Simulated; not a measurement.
# YCo5: the cost of one run

Method: DFT PBE, scalar-relativistic, plane waves, PAW.

## (1) The system as given

The structure is hexagonal, space group P6/mmm (No. 191). The conventional cell has a = 4.945 Å, b = 4.945 Å, c = 3.968 Å, α = 90.00°, β = 90.00°, γ = 120.00°. Around Y (site symmetry 6/mmm) lie 18 Co at 2.85 to 3.17 Å. Co (site symmetry -6m2) is surrounded by 6 Co at 2.44 Å. Co (site symmetry mmm) is surrounded by 8 Co at 2.44 to 2.47 Å.

Structure file:

```
CELL_PARAMETERS angstrom
4.94500 0.00000 0.00000
-2.47250 4.28250 0.00000
0.00000 0.00000 3.96800
ATOMIC_POSITIONS crystal
Y 0.00000 0.00000 0.00000
Co 0.33333 0.66667 0.00000
Co 0.66667 0.33333 0.00000
Co 0.50000 0.00000 0.50000
Co 0.50000 0.50000 0.50000
Co 0.00000 0.50000 0.50000
```

The structure rests on an entry of the Crystallography Open Database; cell or positions may have been set otherwise for this series.

## (2) Single point: YCo5, moments −+++++

Input file input.yaml:

```yaml
crystal:
  lattice:
    - [4.945, 0.0, 0.0]
    - [-2.4725, 4.2824956217, 0.0]
    - [0.0, 0.0, 3.968]
  atoms:
    - { symbol: "Y", position: [0.0, 0.0, 0.0], spin: -0.3 }
    - { symbol: Co, position: [0.3333333333, 0.6666666667, 0.0], spin: 1.6 }
    - { symbol: Co, position: [0.6666666667, 0.3333333333, 0.0], spin: 1.6 }
    - { symbol: Co, position: [0.5, 0.0, 0.5], spin: 1.6 }
    - { symbol: Co, position: [0.5, 0.5, 0.5], spin: 1.6 }
    - { symbol: Co, position: [0.0, 0.5, 0.5], spin: 1.6 }
magnetization:
  spin_polarized: true
scf:
  occupations: { method: gaussian, width: 0.05 }
output:
  forces: true
  stress: true
  populations: true
  write_density: true
  write_potential: true
  elf: true
  volumetric_format: npy
hamiltonian:
  xc: pbe
kpoints:
  mp_grid: { grid: [12, 12, 14] }
```

Run with:

```console
$ dft run input.yaml --threads 4 --pin off --max-ram 8192MiB --backend cpu --events-out ev --progress --plain --runs-dir out
```

**Question.** How long does this run take on 4 threads of Intel Xeon Platinum 8375C at 2.90GHz (Ice Lake), shared host, and how much memory does it need?

About 52 s, with a peak of 1.4 GiB.
